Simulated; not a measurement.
**C₃H₆B₂: geometry optimisation**

The task: find the minimum of C₃H₆B₂ nearest to the start.

Computed with an electronic-structure code. Level: RKS PBE0-D4/def2-SVPD.

## 1. The starting structure

SMILES `BC1=CCB1`, 11 atoms, charge 0, spin multiplicity 1.

Atoms are counted from 1 here; the program's logs count them from 0.

Bond lengths: B1–C2 1.496 Å, B1–H6 1.215 Å, B1–H7 1.214 Å, C2–C3 1.384 Å, C2–B5 1.550 Å, C3–C4 1.508 Å, C3–B5 1.757 Å, C3–H8 1.107 Å, C4–B5 1.584 Å, C4–H9 1.102 Å, C4–H10 1.104 Å, B5–H11 1.208 Å. Angles: C2–B1–H6 119.9°, C2–B1–H7 120.6°, H6–B1–H7 119.2°, B1–C2–C3 152.3°, B1–C2–B5 131.7°, C3–C2–B5 73.3°, C2–C3–C4 107.4°, C2–C3–B5 57.7°, C2–C3–H8 125.1°, C4–C3–B5 57.4°, C4–C3–H8 125.4°, B5–C3–H8 142.2°, C3–C4–B5 69.2°, C3–C4–H9 112.9°, C3–C4–H10 118.5°, B5–C4–H9 116.1°, B5–C4–H10 121.2°, H9–C4–H10 112.3° and more.

Coordinates:

| atom | x (Å) | y (Å) | z (Å) |
| --- | --- | --- | --- |
| B1 | -2.0911 | -0.2407 | 0.2605 |
| C2 | -0.6015 | -0.1095 | 0.2228 |
| C3 | 0.6116 | 0.2474 | 0.7852 |
| C4 | 1.6978 | -0.2380 | -0.1413 |
| B5 | 0.3845 | 0.1164 | -0.9522 |
| H6 | -2.6005 | -1.2282 | 0.7513 |
| H7 | -2.7973 | 0.5762 | -0.2932 |
| H8 | 0.7442 | 0.9890 | 1.5958 |
| H9 | 1.9187 | -1.3109 | -0.0194 |
| H10 | 2.6142 | 0.3691 | -0.2426 |
| H11 | 0.1847 | 0.7721 | -1.9464 |

## 2. Relaxation

The input, input.yaml:

```yaml
crystal:
  periodic: [false, false, false]
  atoms:
    - { symbol: B, position_ang: [-2.091119, -0.240729, 0.260531] }
    - { symbol: C, position_ang: [-0.601501, -0.109511, 0.222831] }
    - { symbol: C, position_ang: [0.611582, 0.247428, 0.78515] }
    - { symbol: C, position_ang: [1.69779, -0.237971, -0.141289] }
    - { symbol: B, position_ang: [0.384515, 0.116438, -0.952226] }
    - { symbol: H, position_ang: [-2.600514, -1.228203, 0.751277] }
    - { symbol: H, position_ang: [-2.79732, 0.57623, -0.293234] }
    - { symbol: H, position_ang: [0.744177, 0.988988, 1.59585] }
    - { symbol: H, position_ang: [1.918728, -1.310852, -0.019388] }
    - { symbol: H, position_ang: [2.614246, 0.369132, -0.242593] }
    - { symbol: H, position_ang: [0.184716, 0.772149, -1.946408] }
basis:
  gaussian: { orbitals: def2-SVPD }
hamiltonian:
  xc: pbe0
  dispersion: d4
output:
  forces: true
relax:
  f_tol: 0.003
  max_steps: 120
```

The run is started by

```
$ dft run input.yaml --threads 1 --pin off --max-ram 2560MiB --backend cpu --events-out ev --progress --plain --runs-dir out
```

Log:

```text
Warning: RAYON_NUM_THREADS=1 ignored (pool sized by the plan → 1); use --threads N
The last accepted step is kept in <dir> (removed where the run ends without a failure and the disk answers)
Engine: dft, aarch64-unknown-linux-gnu
Functional definition: PBE0
  parameter a = 0.25
  parameter kappa = 0.804
  parameter beta = 0.06672455060314922
  exchange = (1 - a)*pbe_x(kappa = kappa, mu = beta*pi^2/3) + a*exact_x
  correlation = pbe_c(beta = beta)
1209 factors; their error is unknown
mean field evaluation 1: about -4545.0932 eV, gradient 4.4e1 eV
mean field evaluation 2: about -4543.0287 eV, gradient 5.2e1 eV
mean field evaluation 4: about -4550.2795 eV, gradient 2.2e0 eV
mean field evaluation 8: about -4550.2907 eV, gradient 4.6e-2 eV
mean field evaluation 16: about -4550.2680 eV, gradient 1.0e-4 eV
mean field -4550.26802746 eV, -167.2192657269 hartree, gradient 1.1e-5 eV, S^2 0.000000; 0 other end points of the search recorded, 0 dependent functions left out
the calculation of the forces begins
reference -4550.26806124 eV, -167.2192669682 hartree; 17, 17 occupied and 131, 131 virtual orbitals, 1209 factors
relax step   1: F+E_penalty+E_count = -4550.43498596 eV  Δ(F+E_penalty+E_count) = +0.000e0 eV  max|allowed force component| = 8.144e-1 eV/Å  Δτ_max = 0.0000 Å  (28 SCF iters, accepted)
these checks for a lower state are left out or cut short: starts, cluster_reference, orbital_swaps, neighbouring_geometries, increment
1209 factors; their error is unknown
mean field -4550.28092763 eV, -167.2197397994 hartree, gradient 1.6e-5 eV, S^2 0.000000; 0 other end points of the search recorded, 0 dependent functions left out
the calculation of the forces begins
reference -4550.28096129 eV, -167.2197410361 hartree; 17, 17 occupied and 131, 131 virtual orbitals, 1209 factors
relax step   2: F+E_penalty+E_count = -4550.44820554 eV  Δ(F+E_penalty+E_count) = -1.322e-2 eV  max|allowed force component| = 3.096e-1 eV/Å  Δτ_max = 0.0205 Å  (33 SCF iters, accepted)
these checks for a lower state are left out or cut short: starts, cluster_reference, orbital_swaps, neighbouring_geometries, increment
1209 factors; their error is unknown
mean field evaluation 32: about -4550.2828 eV, gradient 1.6e-5 eV
mean field -4550.28277980 eV, -167.2198078653 hartree, gradient 1.6e-5 eV, S^2 0.000000; 0 other end points of the search recorded, 0 dependent functions left out
the calculation of the forces begins
reference -4550.28281341 eV, -167.2198091003 hartree; 17, 17 occupied and 131, 131 virtual orbitals, 1209 factors
relax step   3: F+E_penalty+E_count = -4550.45014564 eV  Δ(F+E_penalty+E_count) = -1.940e-3 eV  max|allowed force component| = 6.607e-2 eV/Å  Δτ_max = 0.0123 Å  (32 SCF iters, accepted)
these checks for a lower state are left out or cut short: starts, cluster_reference, orbital_swaps, neighbouring_geometries, increment
1209 factors; their error is unknown
mean field -4550.28276497 eV, -167.2198073202 hartree, gradient 1.6e-5 eV, S^2 0.000000; 0 other end points of the search recorded, 0 dependent functions left out
the calculation of the forces begins
reference -4550.28279854 eV, -167.2198085540 hartree; 17, 17 occupied and 131, 131 virtual orbitals, 1209 factors
relax step   4: F+E_penalty+E_count = -4550.45013435 eV  Δ(F+E_penalty+E_count) = +1.129e-5 eV  max|allowed force component| = 7.690e-2 eV/Å  Δτ_max = 0.0138 Å  (32 SCF iters, rejected (line search))
these checks for a lower state are left out or cut short: starts, cluster_reference, orbital_swaps, neighbouring_geometries, increment
1209 factors; their error is unknown
mean field -4550.28313938 eV, -167.2198210795 hartree, gradient 1.6e-5 eV, S^2 0.000000; 0 other end points of the search recorded, 0 dependent functions left out
the calculation of the forces begins
reference -4550.28317298 eV, -167.2198223143 hartree; 17, 17 occupied and 131, 131 virtual orbitals, 1209 factors
relax step   5: F+E_penalty+E_count = -4550.45049323 eV  Δ(F+E_penalty+E_count) = -3.476e-4 eV  max|allowed force component| = 4.767e-2 eV/Å  Δτ_max = 0.0068 Å  (33 SCF iters, accepted)
these checks for a lower state are left out or cut short: starts, cluster_reference, orbital_swaps, neighbouring_geometries, increment
1209 factors; their error is unknown
mean field -4550.28334393 eV, -167.2198285967 hartree, gradient 1.6e-5 eV, S^2 0.000000; 0 other end points of the search recorded, 0 dependent functions left out
the calculation of the forces begins
reference -4550.28337752 eV, -167.2198298309 hartree; 17, 17 occupied and 131, 131 virtual orbitals, 1209 factors
relax step   6: F+E_penalty+E_count = -4550.45062829 eV  Δ(F+E_penalty+E_count) = -1.351e-4 eV  max|allowed force component| = 8.187e-2 eV/Å  Δτ_max = 0.0271 Å  (32 SCF iters, accepted)
these checks for a lower state are left out or cut short: starts, cluster_reference, orbital_swaps, neighbouring_geometries, increment
1209 factors; their error is unknown
mean field -4550.28354636 eV, -167.2198360357 hartree, gradient 1.5e-5 eV, S^2 0.000000; 0 other end points of the search recorded, 0 dependent functions left out
the calculation of the forces begins
reference -4550.28357996 eV, -167.2198372706 hartree; 17, 17 occupied and 131, 131 virtual orbitals, 1209 factors
relax step   7: F+E_penalty+E_count = -4550.45070222 eV  Δ(F+E_penalty+E_count) = -7.393e-5 eV  max|allowed force component| = 1.382e-1 eV/Å  Δτ_max = 0.0382 Å  (31 SCF iters, accepted)
these checks for a lower state are left out or cut short: starts, cluster_reference, orbital_swaps, neighbouring_geometries, increment
1209 factors; their error is unknown
mean field evaluation 64: about -4550.2843 eV, gradient 1.0e-4 eV
mean field -4550.28429808 eV, -167.2198636611 hartree, gradient 1.6e-5 eV, S^2 0.000000; 0 other end points of the search recorded, 0 dependent functions left out
the calculation of the forces begins
reference -4550.28433167 eV, -167.2198648953 hartree; 17, 17 occupied and 131, 131 virtual orbitals, 1209 factors
relax step   8: F+E_penalty+E_count = -4550.45150837 eV  Δ(F+E_penalty+E_count) = -8.061e-4 eV  max|allowed force component| = 3.060e-2 eV/Å  Δτ_max = 0.0171 Å  (31 SCF iters, accepted)
these checks for a lower state are left out or cut short: starts, cluster_reference, orbital_swaps, neighbouring_geometries, increment
1209 factors; their error is unknown
mean field -4550.28433237 eV, -167.2198649210 hartree, gradient 1.6e-5 eV, S^2 0.000000; 0 other end points of the search recorded, 0 dependent functions left out
the calculation of the forces begins
reference -4550.28436595 eV, -167.2198661551 hartree; 17, 17 occupied and 131, 131 virtual orbitals, 1209 factors
relax step   9: F+E_penalty+E_count = -4550.45155448 eV  Δ(F+E_penalty+E_count) = -4.611e-5 eV  max|allowed force component| = 1.381e-2 eV/Å  Δτ_max = 0.0020 Å  (34 SCF iters, accepted)
these checks for a lower state are left out or cut short: starts, cluster_reference, orbital_swaps, neighbouring_geometries, increment
1209 factors; their error is unknown
mean field -4550.28434796 eV, -167.2198654941 hartree, gradient 1.4e-5 eV, S^2 0.000000; 0 other end points of the search recorded, 0 dependent functions left out
the calculation of the forces begins
reference -4550.28438154 eV, -167.2198667281 hartree; 17, 17 occupied and 131, 131 virtual orbitals, 1209 factors
relax step  10: F+E_penalty+E_count = -4550.45156092 eV  Δ(F+E_penalty+E_count) = -6.443e-6 eV  max|allowed force component| = 3.201e-3 eV/Å  Δτ_max = 0.0011 Å  (24 SCF iters, accepted)
these checks for a lower state are left out or cut short: starts, cluster_reference, orbital_swaps, neighbouring_geometries, increment
1209 factors; their error is unknown
mean field -4550.28434615 eV, -167.2198654276 hartree, gradient 6.9e-5 eV, S^2 0.000000; 0 other end points of the search recorded, 0 dependent functions left out
the calculation of the forces begins
reference -4550.28437973 eV, -167.2198666617 hartree; 17, 17 occupied and 131, 131 virtual orbitals, 1209 factors
relax step  11: F+E_penalty+E_count = -4550.45156179 eV  Δ(F+E_penalty+E_count) = -8.760e-7 eV  max|allowed force component| = 6.149e-4 eV/Å  Δτ_max = 0.0006 Å  (21 SCF iters, accepted)
1209 factors; their error is unknown
mean field evaluation 96: about -4550.2843 eV, gradient 2.6e-2 eV
mean field -4550.28434615 eV, -167.2198654276 hartree, gradient 6.9e-5 eV, S^2 0.000000; 1 other end points of the search recorded, 0 dependent functions left out
the calculation of the forces begins
reference -4550.28437973 eV, -167.2198666617 hartree; 17, 17 occupied and 131, 131 virtual orbitals, 1209 factors
Total energy: -4550.45159538 eV, -167.2260117232 hartree
Atom 0 at    -2.085896    -0.234113     0.268136 Å, force    -0.000160     0.000293    -0.000008 eV/Å
Atom 1 at    -0.589467    -0.142434     0.183404 Å, force     0.000013    -0.000615    -0.000194 eV/Å
Atom 2 at     0.593420     0.232355     0.769119 Å, force     0.000198     0.000355    -0.000264 eV/Å
Atom 3 at     1.696203    -0.223468    -0.140157 Å, force     0.000455    -0.000139     0.000089 eV/Å
Atom 4 at     0.395104     0.100420    -0.971140 Å, force    -0.000306     0.000413     0.000060 eV/Å
Atom 5 at    -2.604860    -1.199329     0.773578 Å, force     0.000074     0.000065    -0.000003 eV/Å
Atom 6 at    -2.778630     0.605073    -0.252096 Å, force     0.000116    -0.000198    -0.000050 eV/Å
Atom 7 at     0.702183     0.943770     1.599130 Å, force    -0.000144     0.000041     0.000306 eV/Å
Atom 8 at     1.937797    -1.283710    -0.015696 Å, force     0.000154    -0.000301     0.000369 eV/Å
Atom 9 at     2.594046     0.399707    -0.226702 Å, force    -0.000216    -0.000149    -0.000256 eV/Å
Atom 10 at     0.205402     0.744827    -1.967075 Å, force    -0.000184     0.000235    -0.000050 eV/Å
Dipole moment:     0.173351     0.070369     0.189635 e Å
```

Wall time 63 s (1 thread of Arm Neoverse V2, shared host); peak memory 0.3 GiB.

Step by step:

| step | energy from step 1 (eV) | largest force component (eV/Å) |
| --- | --- | --- |
| 1 | 0.0000 | 0.8144 |
| 2 | -0.0132 | 0.3096 |
| 3 | -0.0152 | 0.0661 |
| 4 | -0.0151 | 0.0769 |
| 5 | -0.0155 | 0.0477 |
| 6 | -0.0156 | 0.0819 |
| 7 | -0.0157 | 0.1382 |
| 8 | -0.0165 | 0.0306 |
| 9 | -0.0166 | 0.0138 |
| 10 | -0.0166 | 0.0032 |
| 11 | -0.0166 | 0.0006 |

Bonds that changed most:

| bond | before (Å) | after (Å) | change (Å) |
| --- | --- | --- | --- |
| C2–B5 | 1.550 | 1.537 | -0.014 |
| C2–C3 | 1.384 | 1.372 | -0.012 |
| C3–H8 | 1.107 | 1.099 | -0.008 |
| B1–H6 | 1.215 | 1.207 | -0.008 |
| C3–C4 | 1.508 | 1.500 | -0.008 |
| C4–H9 | 1.102 | 1.095 | -0.008 |
| C4–H10 | 1.104 | 1.096 | -0.008 |
| B1–H7 | 1.214 | 1.206 | -0.007 |

## 3. Outcome

| quantity | value |
| --- | --- |
| energy gained | 0.0166 eV |
| root mean square move | 0.039 Å |
| dipole moment | 1.28 D |

What this shows: Bond lengths: B1–C2 1.502 Å, B1–H6 1.207 Å, B1–H7 1.206 Å, C2–C3 1.372 Å, C2–B5 1.537 Å, C3–C4 1.500 Å, C3–B5 1.756 Å, C3–H8 1.099 Å, C4–B5 1.577 Å, C4–H9 1.095 Å, C4–H10 1.096 Å, B5–H11 1.201 Å. Angles: C2–B1–H6 120.1°, C2–B1–H7 120.4°, H6–B1–H7 119.3°, B1–C2–C3 148.4°, B1–C2–B5 133.7°, C3–C2–B5 74.0°, C2–C3–C4 107.0°, C2–C3–B5 57.3°, C2–C3–H8 125.8°, C4–C3–B5 57.3°, C4–C3–H8 125.6°, B5–C3–H8 143.9°, C3–C4–B5 69.5°, C3–C4–H9 112.8°, C3–C4–H10 118.5°, B5–C4–H9 116.2°, B5–C4–H10 121.1°, H9–C4–H10 112.3° and more. No frequencies were computed here.
